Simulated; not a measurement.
**Mo3Pt: single points about a listed cell**

A set of self-consistent runs on Mo3Pt under swapped elements, distortions that keep the symmetry, other functionals, to map its energy surface near the listed cell.

Program: an electronic-structure code. Level of theory: DFT PBEsol, scalar-relativistic, plane waves, PAW. These are calculated values, not measurements.

### 1 The structure to begin with

The structure is cubic, space group Pm-3m (No. 221). The conventional cell has a = 3.974 Å, b = 3.974 Å, c = 3.974 Å, α = 90.00°, β = 90.00°, γ = 90.00°. Mo (site symmetry 4/mmm) is surrounded by 8 Mo at 2.81 Å and 4 Pt at 2.81 Å. Pt (site symmetry m-3m) is surrounded by 12 Mo at 2.81 Å.

As a file:

```
CELL_PARAMETERS angstrom
3.97398 0.00000 0.00000
0.00000 3.97398 0.00000
0.00000 0.00000 3.97398
ATOMIC_POSITIONS crystal
Mo 0.00000 0.50000 0.50000
Mo 0.50000 0.00000 0.50000
Mo 0.50000 0.50000 0.00000
Pt 0.00000 0.00000 0.00000
```

The structure comes from the Materials Project (structure only).

### 2 Substitution of an element, cell strained: Mo → W, first probe

The change: W takes all sites of Mo, and lengths are scaled by 1.024 as a first guess of the size; strain xx, yy, zz, yz, xz, xy = +3.4, +3.4, +3.4, +0.0, +0.0, +0.0 %.

Contents of input.yaml:

```yaml
crystal:
  lattice:
    - [4.2081290639, 0.0, 0.0]
    - [0.0, 4.2081290639, 0.0]
    - [0.0, 0.0, 4.2081290639]
  atoms:
    - { symbol: W, position: [0.0, 0.5, 0.5] }
    - { symbol: W, position: [0.5, 0.0, 0.5] }
    - { symbol: W, position: [0.5, 0.5, 0.0] }
    - { symbol: Pt, position: [0.0, 0.0, 0.0] }
basis:
  ecutwfc: 420
kpoints:
  mp_grid: { grid: [4, 4, 4] }
hamiltonian:
  xc: pbesol
scf:
  occupations: { method: gaussian, width: 0.1 }
output:
  forces: true
  stress: true
  eigenvalues: true
```

Run with:

```sh
> dft run input.yaml --threads 1 --pin off --max-ram 1331MiB --backend cpu --events-out ev --progress --plain --runs-dir out
```

What it wrote, cut to the lines that bear on the results:

```text
[...]
SCF converged after 6 iterations
Free energy (F): -43151.742271 eV
[...]
E sigma→0 (E₀):  -43151.730794 eV
Entropy (-TS):   -0.022954 eV (-5.739 meV/atom)
Fermi energy:    18.255791 eV
[...]
--- Forces (eV/Å), atoms counted from 1 ---
  atom   1  W      0.00000000     0.00000000    -0.00000000
  atom   2  W      0.00000000    -0.00000000    -0.00000000
  atom   3  W      0.00000000     0.00000000    -0.00000000
  atom   4  Pt     0.00000000     0.00000000    -0.00000000
[...]
--- Stress (GPa, compression-positive) ---
      -40.258752       0.000000       0.000000
        0.000000     -40.258752       0.000000
        0.000000       0.000000     -40.258752
  P = ⅓ Tr σ = -40.2588 GPa (-402.588 kbar)
--- Band table (eV; the first three rows and the last of 10) ---
[...]
```

It took 0.9 s on 1 thread of an x86-64 CPU, shared host; peak memory 0.35 GiB.

### 3 One element swapped, cell strained: Mo → W

input.yaml, as its differences from that of step 2:

```diff
@@ -13,3 +13,3 @@
 kpoints:
-  mp_grid: { grid: [4, 4, 4] }
+  mp_grid: { grid: [10, 10, 10] }
 hamiltonian:
```

Run with:

```sh
> dft run input.yaml --threads 1 --pin off --max-ram 1331MiB --backend cpu --events-out ev --progress --plain --runs-dir out
```

What it wrote, cut to the lines that bear on the results:

```text
Warning: RAYON_NUM_THREADS=1 ignored (pool sized by the plan → 1); use --threads N
[...]
Pseudopotentials: kind: paw
Pseudopotential: W, paw, valence charge 14, recommended cutoff 420 eV (normal), W.paw
Pseudopotential: Pt, paw, valence charge 18, recommended cutoff 420 eV (normal), Pt.paw
Functional definition: PBEsol
[...]
Crystal: 4 atoms, lattice volume = 74.519 Å³
Basis set: ecut = 420 eV, 1419 PW (Γ), exchange–correlation on 60×60×60 points (8 copies of the dense FFT grid, shifted against one another)
Bands: 36, of which v1, the nominal top of the filled ones, is band 30 counted from 1 (29 counted from 0)
Symmetry: 48 space group operations
Space group: Pm-3m (ITA 221), of the structure as read, at distance tolerance 4.2e-5 Å
k-points: 56 of 1000
[...]
SCF iter   1: F=—  HF=-43151.692719 eV  |F-HF|=—  |Δ(HF+E_count)|=         —  Δρ=6.15e-3  dr2=1.14e-2  ethr=1.77e-3  ⟨swp⟩=4.6  Hψ=6544  notcnv=0
[...]
SCF iter   6: F=-43151.694104 eV  HF=-43151.694104 eV  |F-HF|=2.49e-9  |Δ(HF+E_count)|=   1.61e-8  Δρ=3.04e-6  dr2=6.50e-9  ethr=1.29e-10  ⟨swp⟩=4.7  Hψ=7081  notcnv=0
[...]
SCF converged after 6 iterations
Free energy (F): -43151.694104 eV
[...]
E sigma→0 (E₀):  -43151.687329 eV
Entropy (-TS):   -0.013549 eV (-3.387 meV/atom)
Fermi energy:    18.175923 eV
[...]
--- Forces (eV/Å), atoms counted from 1 ---
  atom   1  W      0.00000000    -0.00000000    -0.00000000
  atom   2  W      0.00000000    -0.00000000    -0.00000000
  atom   3  W      0.00000000     0.00000000     0.00000000
  atom   4  Pt     0.00000000     0.00000000    -0.00000000
[...]
--- Stress (GPa, compression-positive) ---
      -39.946165       0.000000       0.000000
        0.000000     -39.946165       0.000000
       -0.000000       0.000000     -39.946165
  P = ⅓ Tr σ = -39.9462 GPa (-399.462 kbar)
--- Band table (eV; the first three rows and the last of 56) ---
[...]
```

It took 3.2 s on 1 thread of an x86-64 CPU, shared host; peak memory 0.43 GiB.

### 4 Another functional, on a distorted cell: r2SCAN

The change: strain xx, yy, zz, yz, xz, xy = -1.9, -1.9, -1.9, +0.0, +0.0, +0.0 %.

Contents of input.yaml:

```yaml
crystal:
  lattice:
    - [3.8969681901, 0.0, 0.0]
    - [0.0, 3.8969681901, 0.0]
    - [0.0, 0.0, 3.8969681901]
  atoms:
    - { symbol: Mo, position: [0.0, 0.5, 0.5] }
    - { symbol: Mo, position: [0.5, 0.0, 0.5] }
    - { symbol: Mo, position: [0.5, 0.5, 0.0] }
    - { symbol: Pt, position: [0.0, 0.0, 0.0] }
basis:
  ecutwfc: 500
kpoints:
  mp_grid: { grid: [10, 10, 10] }
hamiltonian:
  xc: r2scan
scf:
  occupations: { method: gaussian, width: 0.1 }
output:
  forces: true
  stress: true
  eigenvalues: true
```

Run with:

```sh
> dft run input.yaml --threads 1 --pin off --max-ram 1331MiB --backend cpu --events-out ev --progress --plain --runs-dir out
```

What it wrote, cut to the lines that bear on the results:

```text
Warning: RAYON_NUM_THREADS=1 ignored (pool sized by the plan → 1); use --threads N
[...]
Pseudopotentials: kind: paw
Pseudopotential: Mo, paw, valence charge 14, recommended cutoff 500 eV (meta_gga), Mo.paw
Pseudopotential: Pt, paw, valence charge 18, recommended cutoff 500 eV (meta_gga), Pt.paw
Functional definition: r2SCAN
[...]
Crystal: 4 atoms, lattice volume = 59.181 Å³
Basis set: ecut = 500 eV, 1503 PW (Γ), exchange–correlation on 120×120×120 points (64 copies of the dense FFT grid, shifted against one another)
Bands: 36, of which v1, the nominal top of the filled ones, is band 30 counted from 1 (29 counted from 0)
Symmetry: 48 space group operations
Space group: Pm-3m (ITA 221), of the structure as read, at distance tolerance 3.9e-5 Å
k-points: 56 of 1000
[...]
SCF iter   1: F=—  HF=-27439.839828 eV  |F-HF|=—  |Δ(HF+E_count)|=         —  Δρ=1.63e-2  dr2=1.75e-1  dr2_τ=9.58e-2  ethr=1.77e-3  ⟨swp⟩=5.0  Hψ=6992  notcnv=0
[...]
SCF iter   7: F=-27439.847204 eV  HF=-27439.847204 eV  |F-HF|=5.37e-9  |Δ(HF+E_count)|=   1.38e-7  Δρ=6.84e-6  dr2=2.48e-8  dr2_τ=2.65e-9  ethr=1.67e-10  ⟨swp⟩=7.2  Hψ=7809  notcnv=0
[...]
SCF converged after 7 iterations
Free energy (F): -27439.847204 eV
[...]
E sigma→0 (E₀):  -27439.841149 eV
Entropy (-TS):   -0.012110 eV (-3.027 meV/atom)
Fermi energy:    22.572021 eV
[...]
--- Forces (eV/Å), atoms counted from 1 ---
  atom   1  Mo     0.00000000    -0.00000000    -0.00000000
  atom   2  Mo     0.00000000    -0.00000000     0.00000000
  atom   3  Mo    -0.00000000     0.00000000    -0.00000000
  atom   4  Pt    -0.00000000    -0.00000000     0.00000000
[...]
--- Stress (GPa, compression-positive) ---
       11.702273      -0.000000       0.000000
       -0.000000      11.702273       0.000000
        0.000000       0.000000      11.702273
  P = ⅓ Tr σ = 11.7023 GPa (117.023 kbar)
--- Band table (eV; the first three rows and the last of 56) ---
[...]
```

Wall time 5.9 s (1 thread of an x86-64 CPU, shared host); peak memory 0.55 GiB.

### 5 One element swapped, cell strained: Pt → Ir, first probe

The change: Ir takes all sites of Pt, and lengths are scaled by 1.005 as a first guess of the size; strain xx, yy, zz, yz, xz, xy = +1.7, +1.7, +1.7, +0.0, +0.0, +0.0 %.

Contents of input.yaml:

```yaml
crystal:
  lattice:
    - [4.0626956834, 0.0, 0.0]
    - [0.0, 4.0626956834, 0.0]
    - [0.0, 0.0, 4.0626956834]
  atoms:
    - { symbol: Mo, position: [0.0, 0.5, 0.5] }
    - { symbol: Mo, position: [0.5, 0.0, 0.5] }
    - { symbol: Mo, position: [0.5, 0.5, 0.0] }
    - { symbol: Ir, position: [0.0, 0.0, 0.0] }
basis:
  ecutwfc: 420
kpoints:
  mp_grid: { grid: [4, 4, 4] }
hamiltonian:
  xc: pbesol
scf:
  occupations: { method: gaussian, width: 0.1 }
output:
  forces: true
  stress: true
  eigenvalues: true
```

Run with:

```sh
> dft run input.yaml --threads 1 --pin off --max-ram 1331MiB --backend cpu --events-out ev --progress --plain --runs-dir out
```

What it wrote, cut to the lines that bear on the results:

```text
[...]
SCF converged after 6 iterations
Free energy (F): -26490.865505 eV
[...]
E sigma→0 (E₀):  -26490.850742 eV
Entropy (-TS):   -0.029526 eV (-7.382 meV/atom)
Fermi energy:    19.288514 eV
[...]
--- Forces (eV/Å), atoms counted from 1 ---
  atom   1  Mo     0.00000000    -0.00000000    -0.00000000
  atom   2  Mo     0.00000000    -0.00000000     0.00000000
  atom   3  Mo     0.00000000     0.00000000     0.00000000
  atom   4  Ir    -0.00000000     0.00000000     0.00000000
[...]
--- Stress (GPa, compression-positive) ---
      -25.892633       0.000000       0.000000
        0.000000     -25.892633       0.000000
       -0.000000       0.000000     -25.892633
  P = ⅓ Tr σ = -25.8926 GPa (-258.926 kbar)
--- Band table (eV; the first three rows and the last of 10) ---
[...]
```

It took 0.88 s on 1 thread of an x86-64 CPU, shared host; peak memory 0.35 GiB.

### 6 One element swapped, cell strained: Pt → Ir

input.yaml, as its differences from that of step 5:

```diff
@@ -13,3 +13,3 @@
 kpoints:
-  mp_grid: { grid: [4, 4, 4] }
+  mp_grid: { grid: [10, 10, 10] }
 hamiltonian:
@@ -22 +22,2 @@
   eigenvalues: true
+  populations: true
```

Run with:

```sh
> dft run input.yaml --threads 1 --pin off --max-ram 1331MiB --backend cpu --events-out ev --progress --plain --runs-dir out
```

What it wrote, cut to the lines that bear on the results:

```text
Warning: RAYON_NUM_THREADS=1 ignored (pool sized by the plan → 1); use --threads N
[...]
Pseudopotentials: kind: paw
Pseudopotential: Mo, paw, valence charge 14, recommended cutoff 420 eV (normal), Mo.paw
Pseudopotential: Ir, paw, valence charge 17, recommended cutoff 420 eV (normal), Ir.paw
Functional definition: PBEsol
[...]
Crystal: 4 atoms, lattice volume = 67.057 Å³
Basis set: ecut = 420 eV, 1357 PW (Γ), exchange–correlation on 60×60×60 points (8 copies of the dense FFT grid, shifted against one another)
Bands: 36, of which v1, the nominal top of the filled ones, is band 30 counted from 1 (29 counted from 0)
Symmetry: 48 space group operations
Space group: Pm-3m (ITA 221), of the structure as read, at distance tolerance 4.1e-5 Å
k-points: 56 of 1000
[...]
SCF iter   1: F=—  HF=-26490.855919 eV  |F-HF|=—  |Δ(HF+E_count)|=         —  Δρ=1.03e-2  dr2=9.32e-2  ethr=1.77e-3  ⟨swp⟩=4.9  Hψ=6575  notcnv=0
[...]
SCF converged after 6 iterations
Free energy (F): -26490.848455 eV
[...]
E sigma→0 (E₀):  -26490.833567 eV
Entropy (-TS):   -0.029776 eV (-7.444 meV/atom)
Fermi energy:    19.295162 eV
[...]
--- Forces (eV/Å), atoms counted from 1 ---
  atom   1  Mo     0.00000000     0.00000000     0.00000000
  atom   2  Mo     0.00000000    -0.00000000    -0.00000000
  atom   3  Mo     0.00000000     0.00000000    -0.00000000
  atom   4  Ir     0.00000000    -0.00000000     0.00000000
[...]
--- Stress (GPa, compression-positive) ---
      -26.138238       0.000000      -0.000000
        0.000000     -26.138238       0.000000
        0.000000       0.000000     -26.138238
  P = ⅓ Tr σ = -26.1382 GPa (-261.382 kbar)
--- Band table (eV; the first three rows and the last of 56) ---
[...]
--- Löwdin populations: 4 sites ---
  site symbol       q [e]
     0     Mo     13.9713
     1     Mo     13.9713
     2     Mo     13.9713
     3     Ir     16.6605
  spilling = 0.007211 (of n_electrons = 59.000000)
```

It took 3.7 s on 1 thread of an x86-64 CPU, shared host; peak memory 0.42 GiB.

By site:

```tsv
atom	Löwdin electrons
Mo1	13.97
Mo2	13.97
Mo3	13.97
Ir4	16.66
```

The Löwdin counts miss 0.43 of the 59 electrons, which the atomic orbitals do not span, so they are no charges.

### 7 A distortion that keeps the symmetry

What differs from the listed cell: strain xx, yy, zz, yz, xz, xy = +2.1, +2.1, +2.1, +0.0, +0.0, +0.0 %.

Contents of input.yaml:

```yaml
crystal:
  lattice:
    - [4.0567223469, 0.0, 0.0]
    - [0.0, 4.0567223469, 0.0]
    - [0.0, 0.0, 4.0567223469]
  atoms:
    - { symbol: Mo, position: [0.0, 0.5, 0.5] }
    - { symbol: Mo, position: [0.5, 0.0, 0.5] }
    - { symbol: Mo, position: [0.5, 0.5, 0.0] }
    - { symbol: Pt, position: [0.0, 0.0, 0.0] }
basis:
  ecutwfc: 420
kpoints:
  mp_grid: { grid: [10, 10, 10] }
hamiltonian:
  xc: pbesol
scf:
  occupations: { method: gaussian, width: 0.1 }
output:
  forces: true
  stress: true
  eigenvalues: true
```

Run with:

```sh
> dft run input.yaml --threads 1 --pin off --max-ram 1331MiB --backend cpu --events-out ev --progress --plain --runs-dir out
```

What it wrote, cut to the lines that bear on the results:

```text
Warning: RAYON_NUM_THREADS=1 ignored (pool sized by the plan → 1); use --threads N
[...]
Pseudopotentials: kind: paw
Pseudopotential: Mo, paw, valence charge 14, recommended cutoff 420 eV (normal), Mo.paw
Pseudopotential: Pt, paw, valence charge 18, recommended cutoff 420 eV (normal), Pt.paw
Functional definition: PBEsol
[...]
Crystal: 4 atoms, lattice volume = 66.761 Å³
Basis set: ecut = 420 eV, 1309 PW (Γ), exchange–correlation on 60×60×60 points (8 copies of the dense FFT grid, shifted against one another)
Bands: 36, of which v1, the nominal top of the filled ones, is band 30 counted from 1 (29 counted from 0)
Symmetry: 48 space group operations
Space group: Pm-3m (ITA 221), of the structure as read, at distance tolerance 4.1e-5 Å
k-points: 56 of 1000
[...]
SCF iter   1: F=—  HF=-27076.184773 eV  |F-HF|=—  |Δ(HF+E_count)|=         —  Δρ=9.93e-3  dr2=4.34e-2  ethr=1.77e-3  ⟨swp⟩=4.9  Hψ=6520  notcnv=0
[...]
SCF iter   6: F=-27076.181501 eV  HF=-27076.181501 eV  |F-HF|=1.84e-8  |Δ(HF+E_count)|=   1.65e-7  Δρ=9.01e-6  dr2=4.59e-8  ethr=1.67e-10  ⟨swp⟩=6.4  Hψ=8051  notcnv=0
[...]
SCF converged after 6 iterations
Free energy (F): -27076.181501 eV
[...]
E sigma→0 (E₀):  -27076.173286 eV
Entropy (-TS):   -0.016430 eV (-4.108 meV/atom)
Fermi energy:    19.449784 eV
[...]
--- Forces (eV/Å), atoms counted from 1 ---
  atom   1  Mo     0.00000000    -0.00000000     0.00000000
  atom   2  Mo     0.00000000    -0.00000000     0.00000000
  atom   3  Mo     0.00000000     0.00000000     0.00000000
  atom   4  Pt     0.00000000    -0.00000000    -0.00000000
[...]
--- Stress (GPa, compression-positive) ---
      -23.029465       0.000000       0.000000
       -0.000000     -23.029465       0.000000
        0.000000       0.000000     -23.029465
  P = ⅓ Tr σ = -23.0295 GPa (-230.295 kbar)
--- Band table (eV; the first three rows and the last of 56) ---
[...]
```

Wall time 2.8 s (1 thread of an x86-64 CPU, shared host); peak memory 0.43 GiB.

### 8 A change within the space group

The change: strain xx, yy, zz, yz, xz, xy = -0.6, -0.6, -0.6, +0.0, +0.0, +0.0 %.

input.yaml, as its differences from that of step 7:

```diff
@@ -2,5 +2,5 @@
   lattice:
-    - [4.0567223469, 0.0, 0.0]
-    - [0.0, 4.0567223469, 0.0]
-    - [0.0, 0.0, 4.0567223469]
+    - [3.9508156733, 0.0, 0.0]
+    - [0.0, 3.9508156733, 0.0]
+    - [0.0, 0.0, 3.9508156733]
   atoms:
```

Run with:

```sh
> dft run input.yaml --threads 1 --pin off --max-ram 1331MiB --backend cpu --events-out ev --progress --plain --runs-dir out
```

What it wrote, cut to the lines that bear on the results:

```text
Warning: RAYON_NUM_THREADS=1 ignored (pool sized by the plan → 1); use --threads N
[...]
Pseudopotentials: kind: paw
Pseudopotential: Mo, paw, valence charge 14, recommended cutoff 420 eV (normal), Mo.paw
Pseudopotential: Pt, paw, valence charge 18, recommended cutoff 420 eV (normal), Pt.paw
Functional definition: PBEsol
[...]
Crystal: 4 atoms, lattice volume = 61.668 Å³
Basis set: ecut = 420 eV, 1213 PW (Γ), exchange–correlation on 54×54×54 points (8 copies of the dense FFT grid, shifted against one another)
Bands: 36, of which v1, the nominal top of the filled ones, is band 30 counted from 1 (29 counted from 0)
Symmetry: 48 space group operations
Space group: Pm-3m (ITA 221), of the structure as read, at distance tolerance 4.0e-5 Å
k-points: 56 of 1000
[...]
SCF iter   1: F=—  HF=-27076.663111 eV  |F-HF|=—  |Δ(HF+E_count)|=         —  Δρ=9.81e-3  dr2=4.09e-2  ethr=1.77e-3  ⟨swp⟩=4.9  Hψ=6591  notcnv=0
[...]
SCF iter   6: F=-27076.659504 eV  HF=-27076.659504 eV  |F-HF|=1.36e-8  |Δ(HF+E_count)|=   1.36e-7  Δρ=7.84e-6  dr2=3.04e-8  ethr=1.67e-10  ⟨swp⟩=6.2  Hψ=7374  notcnv=0
[...]
SCF converged after 6 iterations
Free energy (F): -27076.659504 eV
[...]
E sigma→0 (E₀):  -27076.652051 eV
Entropy (-TS):   -0.014906 eV (-3.727 meV/atom)
Fermi energy:    21.422584 eV
[...]
--- Forces (eV/Å), atoms counted from 1 ---
  atom   1  Mo     0.00000000    -0.00000000     0.00000000
  atom   2  Mo     0.00000000    -0.00000000     0.00000000
  atom   3  Mo     0.00000000    -0.00000000     0.00000000
  atom   4  Pt     0.00000000    -0.00000000     0.00000000
[...]
--- Stress (GPa, compression-positive) ---
       -5.685633       0.000000      -0.000000
        0.000000      -5.685633       0.000000
        0.000000       0.000000      -5.685633
  P = ⅓ Tr σ = -5.6856 GPa (-56.856 kbar)
--- Band table (eV; the first three rows and the last of 56) ---
[...]
```

Run time: 2.7 s. Hardware: 1 thread of an x86-64 CPU, shared host; peak memory 0.42 GiB.

### 9 All points side by side

```
step                                             case  energy (meV/atom)  pressure (GPa)  largest force (eV/Å)  gap on the mesh (eV)
   3       one element swapped, cell strained: Mo → W                n/a           -39.9                  0.00                  0.00
   4  another functional, on a distorted cell: r2SCAN                n/a            11.7                  0.00                  0.00
   6      one element swapped, cell strained: Pt → Ir                n/a           -26.1                  0.00                  0.00
   7             a distortion that keeps the symmetry               +0.0           -23.0                  0.00                  0.00
   8                  a change within the space group             -119.7            -5.7                  0.00                  0.00
```

Energies are counted from step 7, with the smearing taken to zero. Other atoms or functionals have another zero of energy (n/a). A gap of 0.00 means none on the mesh at this level.

What this shows: The distorted cells of the listed formula and level show no gap on the mesh. The runs treat Ir, Pt, W without spin-orbit coupling.
